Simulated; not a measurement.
# CdPPb: a trial structure relaxed, part 2 of 2

Aim: relax CdPPb from this start, matlockite type (P4/nmm, No. 129), and see where it ends.

DFT PBE, scalar-relativistic, plane waves, PAW.

## 4. The relaxation

File input.yaml:

```yaml
crystal:
  lattice:
    - [4.4808432487, 0.0, 0.0]
    - [0.0, 4.4808432487, 0.0]
    - [0.0, 0.0, 7.5759719947]
  atoms:
    - { symbol: Cd, position: [0.5, 0.0, 0.6336808193] }
    - { symbol: Cd, position: [0.0, 0.5, 0.3663191807] }
    - { symbol: P, position: [0.5, 0.0, 0.2888304663] }
    - { symbol: P, position: [0.0, 0.5, 0.7111695337] }
    - { symbol: Pb, position: [0.0, 0.0, 0.0] }
    - { symbol: Pb, position: [0.5, 0.5, 0.0] }
basis:
  ecutwfc: 420
kpoints:
  mp_grid: { grid: [8, 8, 6] }
hamiltonian:
  xc: pbe
scf:
  occupations: { method: gaussian, width: 0.1 }
output:
  forces: true
  stress: true
  eigenvalues: true
relax:
  adjacent_minimum: "off"
  f_tol: 0.01
  max_steps: 80
  cell: { stress_tol: 0.05 }
```

The run is started by

```
dft run input.yaml --threads 1 --pin off --max-ram 2560MiB --backend cpu --events-out ev --progress --plain --runs-dir out
```

Standard output:

```text
Warning: RAYON_NUM_THREADS=1 ignored (pool sized by the plan → 1); use --threads N
Engine: dft, x86_64-unknown-linux-gnu
Pseudopotentials: kind: paw
Pseudopotential: Cd, paw, valence charge 20, recommended cutoff 420 eV (normal), Cd.paw
Pseudopotential: P, paw, valence charge 5, recommended cutoff 420 eV (normal), P.paw
Pseudopotential: Pb, paw, valence charge 14, recommended cutoff 420 eV (normal), Pb.paw
Functional definition: PBE
  parameter kappa = 0.804
  parameter beta = 0.06672455060314922
  exchange = pbe_x(kappa = kappa, mu = beta*pi^2/3)
  correlation = pbe_c(beta = beta)
Crystal: 6 atoms, lattice volume = 152.110 Å³
Basis set: ecut = 420 eV, 3001 PW (Γ), exchange–correlation on 60×60×108 points (8 copies of the dense FFT grid, shifted against one another)
Bands: 47, of which v1, the nominal top of the filled ones, is band 39 counted from 1 (38 counted from 0)
Symmetry: 16 space group operations
Space group: P4/nmm (ITA 129), of the structure as read, at distance tolerance 5.3e-5 Å
k-points: 60 of 384
Non-local potential: Cd, projectors of the file, l = 0: 3, l = 1: 2, l = 2: 2, l = 3: 1
Non-local potential: P, projectors of the file, l = 0: 2, l = 1: 2, l = 2: 2
Non-local potential: Pb, projectors of the file, l = 0: 2, l = 1: 2, l = 2: 2, l = 3: 2
PAW form: soft (Blöchl's): semilocal exchange-correlation on the pseudo side does not see the compensation charge
PAW one-centre angular grid: Cd, 590 points (default); XC on 64 Gauss nodes
PAW one-centre angular grid: P, 110 points (default); XC on 64 Gauss nodes
PAW one-centre angular grid: Pb, 590 points (default); XC on 64 Gauss nodes
Initial density: superposition of atomic densities (neutral atoms: chi_scale 0, normalization atom), corrected by the library's trained network
Initial wavefunctions: pseudopotential atomic-orbital guess
Functional: x = pbe(κ = 0.804, μ = 0.2195149727645171), c = pbe(β = 0.06672455060314922)
SCF iter   1: F=—  HF=-41831.484889 eV  |F-HF|=—  |Δ(HF+E_count)|=         —  Δρ=1.58e-3  dr2=4.22e-3  ethr=1.77e-3  ⟨swp⟩=8.8  Hψ=11882  notcnv=0  defer=11
preconditioner: auto → Kerker (q_TF=auto, 2.441 Å⁻¹)  [metal: Δε(μ)=0.056 eV  Ē_g=12.673 eV  σ=0.100 eV  W_gap=0.30  n_scr=36 (ndim 8)  ℏωp=23.7 eV  f_vac=0.004  D(μ)=2.76/eV (n_scr^D=16)]
SCF iter   2: F=—  HF=-41831.486133 eV  |F-HF|=—  |Δ(HF+E_count)|=   1.24e-3  Δρ=9.90e-4  dr2=1.66e-3  ethr=5.41e-6  ⟨swp⟩=2.8  Hψ=5332  notcnv=0  defer=16
SCF iter   3: F=—  HF=-41831.486132 eV  |F-HF|=—  |Δ(HF+E_count)|=   1.00e-6  Δρ=1.92e-4  dr2=1.55e-4  ethr=2.13e-6  ⟨swp⟩=2.0  Hψ=3951  notcnv=0  defer=16
SCF iter   4: F=—  HF=-41831.486131 eV  |F-HF|=—  |Δ(HF+E_count)|=   1.50e-6  Δρ=8.36e-5  dr2=3.19e-5  ethr=1.99e-7  ⟨swp⟩=2.0  Hψ=2996  notcnv=0  defer=16
SCF iter   5: F=—  HF=-41831.486109 eV  |F-HF|=—  |Δ(HF+E_count)|=   2.19e-5  Δρ=2.34e-5  dr2=2.76e-6  ethr=4.10e-8  ⟨swp⟩=2.0  Hψ=3108  notcnv=0  defer=16
SCF iter   6: F=—  HF=-41831.486109 eV  |F-HF|=—  |Δ(HF+E_count)|=   1.29e-7  Δρ=1.37e-5  dr2=4.63e-7  ethr=3.54e-9  ⟨swp⟩=2.0  Hψ=3789  notcnv=0  defer=16
SCF iter   7: F=—  HF=-41831.486109 eV  |F-HF|=—  |Δ(HF+E_count)|=   3.25e-8  Δρ=7.03e-6  dr2=1.08e-7  ethr=1.28e-10  ⟨swp⟩=11.2  Hψ=13186  notcnv=0
SCF iter   8: F=-41831.486109 eV  HF=-41831.486109 eV  |F-HF|=4.47e-9  |Δ(HF+E_count)|=   5.91e-9  Δρ=2.24e-6  dr2=1.68e-8  ethr=1.28e-10  ⟨swp⟩=4.2  Hψ=8784  notcnv=0
SCF 1 converged in 8 iterations: F = -41831.486109 eV  dr2 = 1.68e-8
relax step   1: F+E_penalty+E_count = -41831.48610906 eV  Δ(F+E_penalty+E_count) = +0.000e0 eV  max|allowed force component| = 1.716e-1 eV/Å  Δτ_max = 0.0000 Å  P = +0.374 GPa  Ω = 152.110 Å³  (8 SCF iters, dr2 threshold 1.00e-7 eV, accepted)
Crystal: 6 atoms, lattice volume = 154.094 Å³
Basis set: ecut = 420 eV, 3033 PW (Γ), exchange–correlation on 60×60×108 points (8 copies of the dense FFT grid, shifted against one another)
Initial density: handed on by an earlier stage of this run
Initial wavefunctions: those handed on with the density
iter 1 solved again at ethr=7.59e-6 eV; its pass at ethr=3.10e-3 eV (dr2=5.92e-3 eV) is discarded
SCF iter   1: F=—  HF=-41831.492211 eV  |F-HF|=—  |Δ(HF+E_count)|=         —  Δρ=1.81e-3  dr2=6.13e-3  ethr=7.59e-6  ⟨swp⟩=2.0  Hψ=13853  notcnv=0
preconditioner: auto → Kerker (q_TF=auto, 2.436 Å⁻¹)  [metal: Δε(μ)=0.034 eV  Ē_g=12.636 eV  σ=0.100 eV  W_gap=0.18  n_scr=36 (ndim 8)  ℏωp=23.6 eV  f_vac=0.004  D(μ)=2.93/eV (n_scr^D=16)]
SCF iter   2: F=—  HF=-41831.491420 eV  |F-HF|=—  |Δ(HF+E_count)|=   7.91e-4  Δρ=1.00e-3  dr2=1.85e-3  ethr=7.59e-6  ⟨swp⟩=1.2  Hψ=2837  notcnv=0
SCF iter   3: F=—  HF=-41831.491205 eV  |F-HF|=—  |Δ(HF+E_count)|=   2.15e-4  Δρ=1.94e-4  dr2=9.37e-5  ethr=2.37e-6  ⟨swp⟩=2.1  Hψ=3935  notcnv=0
SCF iter   4: F=—  HF=-41831.491170 eV  |F-HF|=—  |Δ(HF+E_count)|=   3.49e-5  Δρ=7.30e-5  dr2=7.87e-6  ethr=1.20e-7  ⟨swp⟩=2.0  Hψ=4004  notcnv=0
SCF iter   5: F=—  HF=-41831.491169 eV  |F-HF|=—  |Δ(HF+E_count)|=   8.44e-7  Δρ=2.63e-5  dr2=1.53e-6  ethr=1.01e-8  ⟨swp⟩=2.0  Hψ=5005  notcnv=0
SCF iter   6: F=-41831.491169 eV  HF=-41831.491169 eV  |F-HF|=1.41e-7  |Δ(HF+E_count)|=   7.72e-8  Δρ=8.07e-6  dr2=2.74e-7  ethr=7.69e-10  ⟨swp⟩=7.8  Hψ=11801  notcnv=0
SCF 2 converged in 6 iterations: F = -41831.491169 eV  dr2 = 2.74e-7
relax step   2: F+E_penalty+E_count = -41831.49116863 eV  Δ(F+E_penalty+E_count) = -5.060e-3 eV  max|allowed force component| = 3.262e-2 eV/Å  Δτ_max = 0.0439 Å  P = -0.453 GPa  Ω = 154.094 Å³  energy of the carried Pulay correction = -4.180e-4 eV  (6 SCF iters, dr2 threshold 6.00e-7 eV, accepted)
Crystal: 6 atoms, lattice volume = 152.872 Å³
Basis set: ecut = 420 eV, 3017 PW (Γ), exchange–correlation on 60×60×108 points (8 copies of the dense FFT grid, shifted against one another)
iter 1 solved again at ethr=2.65e-6 eV; its pass at ethr=3.10e-3 eV (dr2=2.07e-3 eV) is discarded
SCF iter   1: F=—  HF=-41831.494091 eV  |F-HF|=—  |Δ(HF+E_count)|=         —  Δρ=5.40e-4  dr2=2.03e-3  ethr=2.65e-6  ⟨swp⟩=2.9  Hψ=13190  notcnv=0
preconditioner: auto → Kerker (q_TF=auto, 2.439 Å⁻¹)  [metal: Δε(μ)=0.022 eV  Ē_g=12.656 eV  σ=0.100 eV  W_gap=0.12  n_scr=36 (ndim 8)  ℏωp=23.6 eV  f_vac=0.003  D(μ)=2.81/eV (n_scr^D=16)]
SCF iter   2: F=—  HF=-41831.493852 eV  |F-HF|=—  |Δ(HF+E_count)|=   2.38e-4  Δρ=2.65e-4  dr2=6.52e-4  ethr=2.61e-6  ⟨swp⟩=1.1  Hψ=2826  notcnv=0
SCF iter   3: F=—  HF=-41831.493756 eV  |F-HF|=—  |Δ(HF+E_count)|=   9.63e-5  Δρ=6.67e-5  dr2=5.02e-5  ethr=8.36e-7  ⟨swp⟩=2.0  Hψ=3145  notcnv=0
SCF iter   4: F=—  HF=-41831.493724 eV  |F-HF|=—  |Δ(HF+E_count)|=   3.25e-5  Δρ=2.19e-5  dr2=2.43e-6  ethr=6.43e-8  ⟨swp⟩=2.0  Hψ=3330  notcnv=0
SCF iter   5: F=-41831.493723 eV  HF=-41831.493723 eV  |F-HF|=9.89e-8  |Δ(HF+E_count)|=   3.34e-7  Δρ=8.34e-6  dr2=3.32e-7  ethr=6.95e-10  ⟨swp⟩=8.8  Hψ=12356  notcnv=0
SCF 3 converged in 5 iterations: F = -41831.493723 eV  dr2 = 3.32e-7
relax step   3: F+E_penalty+E_count = -41831.49372311 eV  Δ(F+E_penalty+E_count) = -2.554e-3 eV  max|allowed force component| = 1.037e-2 eV/Å  Δτ_max = 0.0055 Å  P = -0.063 GPa  Ω = 152.872 Å³  energy of the carried Pulay correction = -1.613e-4 eV  (5 SCF iters, dr2 threshold 5.42e-7 eV, accepted)
Crystal: 6 atoms, lattice volume = 152.457 Å³
iter 1 solved again at ethr=6.24e-7 eV; its pass at ethr=3.10e-3 eV (dr2=4.87e-4 eV) is discarded
SCF iter   1: F=—  HF=-41831.494361 eV  |F-HF|=—  |Δ(HF+E_count)|=         —  Δρ=2.32e-4  dr2=4.44e-4  ethr=6.24e-7  ⟨swp⟩=3.0  Hψ=12909  notcnv=0
preconditioner: auto → Kerker (q_TF=auto, 2.440 Å⁻¹)  [metal: Δε(μ)=0.014 eV  Ē_g=12.669 eV  σ=0.100 eV  W_gap=0.08  n_scr=36 (ndim 8)  ℏωp=23.7 eV  f_vac=0.003  D(μ)=2.79/eV (n_scr^D=16)]
SCF iter   2: F=—  HF=-41831.494324 eV  |F-HF|=—  |Δ(HF+E_count)|=   3.72e-5  Δρ=1.34e-4  dr2=1.70e-4  ethr=5.70e-7  ⟨swp⟩=1.1  Hψ=2829  notcnv=0
SCF iter   3: F=—  HF=-41831.494298 eV  |F-HF|=—  |Δ(HF+E_count)|=   2.64e-5  Δρ=3.78e-5  dr2=1.41e-5  ethr=2.18e-7  ⟨swp⟩=2.0  Hψ=3167  notcnv=0
SCF iter   4: F=—  HF=-41831.494262 eV  |F-HF|=—  |Δ(HF+E_count)|=   3.56e-5  Δρ=1.78e-5  dr2=1.14e-6  ethr=1.81e-8  ⟨swp⟩=2.0  Hψ=3226  notcnv=0
SCF iter   5: F=—  HF=-41831.494262 eV  |F-HF|=—  |Δ(HF+E_count)|=   9.85e-8  Δρ=1.18e-5  dr2=2.45e-7  ethr=1.46e-9  ⟨swp⟩=2.0  Hψ=5170  notcnv=0
SCF iter   6: F=-41831.494262 eV  HF=-41831.494262 eV  |F-HF|=1.23e-8  |Δ(HF+E_count)|=   1.65e-8  Δρ=3.06e-6  dr2=2.01e-8  ethr=4.31e-11  ⟨swp⟩=5.9  Hψ=13785  notcnv=0
SCF 4 converged in 6 iterations: F = -41831.494262 eV  dr2 = 2.01e-8
relax step   4: F+E_penalty+E_count = -41831.49426211 eV  Δ(F+E_penalty+E_count) = -5.390e-4 eV  max|allowed force component| = 4.704e-3 eV/Å  Δτ_max = 0.0049 Å  P = +0.029 GPa  Ω = 152.457 Å³  energy of the carried Pulay correction = -7.353e-5 eV  (6 SCF iters, dr2 threshold 3.36e-8 eV, accepted)
Crystal: 6 atoms, lattice volume = 152.017 Å³
iter 1 solved again at ethr=2.84e-6 eV; its pass at ethr=3.10e-3 eV (dr2=2.21e-3 eV) is discarded
SCF iter   1: F=—  HF=-41831.495420 eV  |F-HF|=—  |Δ(HF+E_count)|=         —  Δρ=6.33e-4  dr2=2.14e-3  ethr=2.84e-6  ⟨swp⟩=2.2  Hψ=15594  notcnv=0
preconditioner: auto → Kerker (q_TF=auto, 2.441 Å⁻¹)  [metal: Δε(μ)=0.029 eV  Ē_g=12.684 eV  σ=0.100 eV  W_gap=0.16  n_scr=36 (ndim 8)  ℏωp=23.7 eV  f_vac=0.002  D(μ)=2.56/eV (n_scr^D=16)]
SCF iter   2: F=—  HF=-41831.495222 eV  |F-HF|=—  |Δ(HF+E_count)|=   1.99e-4  Δρ=4.01e-4  dr2=9.38e-4  ethr=2.74e-6  ⟨swp⟩=1.0  Hψ=2820  notcnv=0
SCF iter   3: F=—  HF=-41831.495096 eV  |F-HF|=—  |Δ(HF+E_count)|=   1.26e-4  Δρ=8.87e-5  dr2=4.05e-5  ethr=1.20e-6  ⟨swp⟩=2.0  Hψ=3160  notcnv=0
SCF iter   4: F=—  HF=-41831.495054 eV  |F-HF|=—  |Δ(HF+E_count)|=   4.21e-5  Δρ=3.24e-5  dr2=5.36e-6  ethr=5.19e-8  ⟨swp⟩=2.0  Hψ=3182  notcnv=0
SCF iter   5: F=—  HF=-41831.495054 eV  |F-HF|=—  |Δ(HF+E_count)|=   4.58e-8  Δρ=1.27e-5  dr2=5.42e-7  ethr=6.87e-9  ⟨swp⟩=2.2  Hψ=3388  notcnv=0
SCF iter   6: F=-41831.495054 eV  HF=-41831.495054 eV  |F-HF|=1.35e-9  |Δ(HF+E_count)|=   1.75e-7  Δρ=6.22e-6  dr2=4.66e-8  ethr=7.13e-11  ⟨swp⟩=6.3  Hψ=13284  notcnv=0
SCF 5 converged in 6 iterations: F = -41831.495054 eV  dr2 = 4.66e-8
relax step   5: F+E_penalty+E_count = -41831.49505412 eV  Δ(F+E_penalty+E_count) = -7.920e-4 eV  max|allowed force component| = 1.721e-3 eV/Å  Δτ_max = 0.0158 Å  P = +0.004 GPa  Ω = 152.017 Å³  energy of the carried Pulay correction = +1.964e-5 eV  (6 SCF iters, dr2 threshold 5.56e-8 eV, accepted)
Initial wavefunctions: pseudopotential atomic-orbital guess (no wavefunctions were taken with the density)
iter 1 solved again at ethr=1.45e-7 eV; its pass at ethr=3.10e-3 eV (dr2=1.13e-4 eV) is discarded
SCF iter   1: F=—  HF=-41831.495101 eV  |F-HF|=—  |Δ(HF+E_count)|=         —  Δρ=1.90e-5  dr2=1.18e-7  ethr=1.45e-7  ⟨swp⟩=4.0  Hψ=19593  notcnv=0
preconditioner: auto → Kerker (q_TF=auto, 2.441 Å⁻¹)  [metal: Δε(μ)=0.024 eV  Ē_g=12.687 eV  σ=0.100 eV  W_gap=0.14  n_scr=36 (ndim 8)  ℏωp=23.7 eV  f_vac=0.002  D(μ)=2.57/eV (n_scr^D=16)]
SCF iter   2: F=—  HF=-41831.495069 eV  |F-HF|=—  |Δ(HF+E_count)|=   3.18e-5  Δρ=9.83e-6  dr2=3.32e-8  ethr=1.51e-10  ⟨swp⟩=3.1  Hψ=5852  notcnv=0
SCF iter   3: F=—  HF=-41831.495069 eV  |F-HF|=—  |Δ(HF+E_count)|=   2.01e-7  Δρ=1.60e-6  dr2=4.39e-9  ethr=4.25e-11  ⟨swp⟩=2.1  Hψ=4073  notcnv=0
SCF iter   4: F=—  HF=-41831.495069 eV  |F-HF|=—  |Δ(HF+E_count)|=   4.52e-9  Δρ=6.45e-7  dr2=1.43e-9  ethr=5.63e-12  ⟨swp⟩=2.2  Hψ=3996  notcnv=0
SCF iter   5: F=—  HF=-41831.495069 eV  |F-HF|=—  |Δ(HF+E_count)|=   1.09e-9  Δρ=1.61e-7  dr2=1.29e-10  ethr=1.83e-12  ⟨swp⟩=2.0  Hψ=4100  notcnv=0
SCF iter   6: F=-41831.495069 eV  HF=-41831.495069 eV  |F-HF|=2.18e-11  |Δ(HF+E_count)|=  7.28e-12  Δρ=6.30e-8  dr2=1.83e-11  ethr=1.00e-12  ⟨swp⟩=7.9  Hψ=11073  notcnv=0
SCF 6 converged in 6 iterations: F = -41831.495069 eV  dr2 = 1.83e-11
relax step   6: F+E_penalty+E_count = -41831.49506926 eV  Δ(F+E_penalty+E_count) = -1.514e-5 eV  max|allowed force component| = 1.720e-3 eV/Å  Δτ_max = 0.0000 Å  P = +0.004 GPa  Ω = 152.017 Å³  stress off target by 9.77e-3 GPa  SCF on the basis re-selected at this cell (its energy is not comparable with the rows above)  (6 SCF iters)
basis re-selected at this cell: Δ(F+E_penalty+E_count) = -1.514e-5 eV, ΔP = -0.000 GPa vs the last step (what re-selecting the basis moved, of the pressure what is left beyond the Pulay correction that the steps carried, after the strain that the cell walked since its last selection, with what the two solves' SCF thresholds leave and, on support functions, any second-order correction that the steps lacked; it is no measure of the basis error at this ecutwfc). This SCF's stress stands 9.77e-3 GPa from its target on what of the cell is left free (relax.cell.stress_tol is 5.00e-2 GPa) and its largest allowed force component is 1.72e-3 eV/Å (relax.f_tol is 1.00e-2 eV/Å): within both
SCF converged after 6 iterations
Free energy (F): -41831.495069 eV
Harris-Foulkes:  -41831.495069 eV  (|F-HF|=2.18e-11)
Internal energy: -41831.482217 eV  (E = F + TS)
E sigma→0 (E₀):  -41831.488643 eV
Entropy (-TS):   -0.012852 eV (-2.142 meV/atom)
Fermi energy:    9.973685 eV
--- Per-component energies (eV) ---
  E_band       = -1016.713973
  E_kinetic    = 1720.981001
  E_local      = -9588.824439  (includes V_loc(G=0)·N_el)
  E_nonlocal   = 833.283750
  E_hartree    = 4303.200035
  E_xc         = -915.144454
  E_vxc        = -825.848129  (∫ρ·V_xc dr)
  E_paw        = -30114.839355  (= ΣΔE_a)
  E_vpaw       = -1762.706182  (= ΣTr[D̂ρ^β])
  E_aug_tail   = 0.000128  (compensation charges beyond the density's cutoff)
  E_ewald      = -8070.138883
  E_smearing   = -0.012852  (= −TS)
  E_closure    = -0.000000  (closes the sum)
  Σ components = -41831.495069   (vs F -41831.495069, Δ=0.00e0)
--- Forces (eV/Å), atoms counted from 1 ---
  atom   1  Cd     0.00000000     0.00000000    -0.00070751
  atom   2  Cd     0.00000000     0.00000000     0.00070751
  atom   3  P      0.00000000     0.00000000    -0.00172000
  atom   4  P      0.00000000     0.00000000     0.00172000
  atom   5  Pb    -0.00000000     0.00000000     0.00000000
  atom   6  Pb     0.00000000     0.00000000    -0.00000000
  max |Σ_I F_I| component: 4.14e-17 eV/Å
--- Stress (GPa, compression-positive) ---
        0.009766       0.000000       0.000000
        0.000000       0.009766       0.000000
        0.000000       0.000000      -0.006796
  P = ⅓ Tr σ = 0.0042 GPa (0.042 kbar)
--- Band table (eV; the first three rows and the last of 60) ---
  k-point 0: bands = ["-92.5889", "-92.5888", "-53.6589", "-53.6583", "-53.6426", "-53.6426", "-53.6420", "-53.6420", "-7.7520", "-7.5245", "-7.4414", "-7.3296", "-7.3296", "-7.1186", "-7.1186", "-7.0688", "-7.0435", "-6.8242", "-2.0690", "-0.2581", "0.9358", "1.4469", "1.4586", "1.4586", "1.4801", "1.5021", "1.5661", "1.5661", "1.5828", "1.6442", "1.7621", "4.4638", "6.8201", "6.9594", "7.0492", "7.0492", "9.1266", "9.1266", "9.4548", "10.0936", "10.0936", "11.1700", "12.0058", "12.2178", "15.0257", "15.1949", "15.1949"]
  k-point 1: bands = ["-92.5889", "-92.5888", "-53.6589", "-53.6583", "-53.6426", "-53.6426", "-53.6420", "-53.6420", "-7.7520", "-7.5244", "-7.4414", "-7.3296", "-7.3296", "-7.1186", "-7.1186", "-7.0688", "-7.0435", "-6.8242", "-2.0385", "-0.3082", "0.7216", "1.4493", "1.4607", "1.4607", "1.4712", "1.5020", "1.5624", "1.5624", "1.5803", "1.6443", "2.1009", "4.4635", "6.4678", "7.1140", "7.1140", "7.2850", "8.8798", "8.8798", "9.5668", "10.2658", "10.3141", "10.3141", "11.9690", "13.2903", "14.7622", "15.0139", "15.0139"]
  k-point 2: bands = ["-92.5889", "-92.5888", "-53.6589", "-53.6583", "-53.6426", "-53.6426", "-53.6420", "-53.6420", "-7.7520", "-7.5244", "-7.4414", "-7.3296", "-7.3296", "-7.1186", "-7.1186", "-7.0688", "-7.0435", "-6.8242", "-1.9702", "-0.4326", "0.4955", "1.4546", "1.4655", "1.4655", "1.4679", "1.5018", "1.5544", "1.5544", "1.5749", "1.6445", "2.6062", "4.4627", "6.0776", "7.2787", "7.2787", "7.6872", "8.4784", "8.4784", "9.2033", "9.8588", "10.6346", "10.6346", "11.9015", "13.9256", "14.6697", "14.6697", "14.9956"]
  k-point 59: bands = ["-92.5889", "-92.5889", "-53.6586", "-53.6586", "-53.6428", "-53.6428", "-53.6419", "-53.6419", "-7.5517", "-7.5517", "-7.3786", "-7.3786", "-7.2373", "-7.2373", "-7.0959", "-7.0959", "-7.0265", "-7.0265", "-0.0572", "-0.0572", "1.1036", "1.1036", "1.4105", "1.4105", "1.4569", "1.4569", "1.6342", "1.6342", "2.0210", "2.0210", "2.0718", "2.0718", "5.3075", "5.3075", "6.1062", "6.1062", "8.9926", "8.9926", "9.1229", "9.1229", "9.7167", "9.7167", "11.8540", "11.8540", "15.8875", "15.8875", "17.5191"]
--- Relaxed structure (5 steps of the walk, 5 accepted, 1 SCFs on fresh bases) ---
  F+E_penalty+E_count = -41831.49506926 eV   max|allowed force component| = 1.720e-3 eV/Å   (the final SCF, on the basis selected at the relaxed cell)
  cell:  # Å, volume = 152.0175 Å³
    - [4.456707840929185, -8.083217912193743e-35, 0.0]
    - [-8.083217912193743e-35, 4.456707840929185, 0.0]
    - [0.0, 0.0, 7.653589995160736]
  atoms:
    - { symbol: Cd, position: [0.5, -2.2386154949578013e-37, 0.636324615953534] }
    - { symbol: Cd, position: [3.895190961226567e-35, 0.5, 0.3636753840464658] }
    - { symbol: P, position: [0.5, -4.9249540889071535e-36, 0.29719011099913945] }
    - { symbol: P, position: [5.372677187898712e-36, 0.5, 0.7028098890008604] }
    - { symbol: Pb, position: [-4.835409469108841e-35, 9.178323529326968e-36, 1.3356992718044071e-19] }
    - { symbol: Pb, position: [0.5, 0.5, 1.3356992718044071e-19] }
```

It took 5.2 min on 1 thread of Intel Xeon at 2.50GHz (Skylake/Cascade Lake), shared host; peak memory 0.63 GiB.

Step by step:

| step | E - E(step 1) (eV/cell) | largest force component (eV/Å) | pressure (GPa) | volume (Å³) |
| --- | --- | --- | --- | --- |
| 1 | 0.0000 | 0.1716 | 0.37 | 152.11 |
| 2 | -0.0051 | 0.0326 | -0.45 | 154.09 |
| 3 | -0.0076 | 0.0104 | -0.06 | 152.87 |
| 4 | -0.0082 | 0.0047 | 0.03 | 152.46 |
| 5 | -0.0089 | 0.0017 | 0.00 | 152.02 |
| 6 | -0.0090 | 0.0017 | 0.00 | 152.02 |

Step 1 is the start. Step 6 repeats the geometry before it on a plane-wave basis chosen anew for that cell, so its energy need not be comparable with the rows above.

|  | before | after | change |
| --- | --- | --- | --- |
| a (Å) | 4.481 | 4.457 | -0.5 % |
| b (Å) | 4.481 | 4.457 | -0.5 % |
| c (Å) | 7.576 | 7.654 | +1.0 % |
| volume (Å³/atom) | 25.35 | 25.34 | -0.1 % |
| shortest distance (Å) | 2.613 | 2.596 | -0.6 % |
| space group (0.01 Å) | P4/nmm | P4/nmm | same |

The run keeps the 16 symmetry operations of the start, so it could not have lowered the symmetry.

## 5. Results

The summary covers parts 1 to 2. Changes of volume or cell count from the first structure of part 1.

Formation energies count from the elements, computed with the same settings in runs not shown here.

| quantity | value |
| --- | --- |
| cell | a = 4.457 Å, b = 4.457 Å, c = 7.654 Å, α = 90.00°, β = 90.00°, γ = 90.00° |
| space group | P4/nmm (No. 129) |
| volume | 25.34 Å³/atom |
| gap on the mesh | none (metal) |
| formation energy from the elements | +0.265 eV/atom |

In words: The space group stayed P4/nmm, and from the first guess the volume went from 22.02 to 25.34 Å³/atom. The formation energy of +0.26 eV/atom is positive, so the elements lie lower than this structure; another structure of the compound can lie lower. Spin-orbit coupling is left out for Pb.
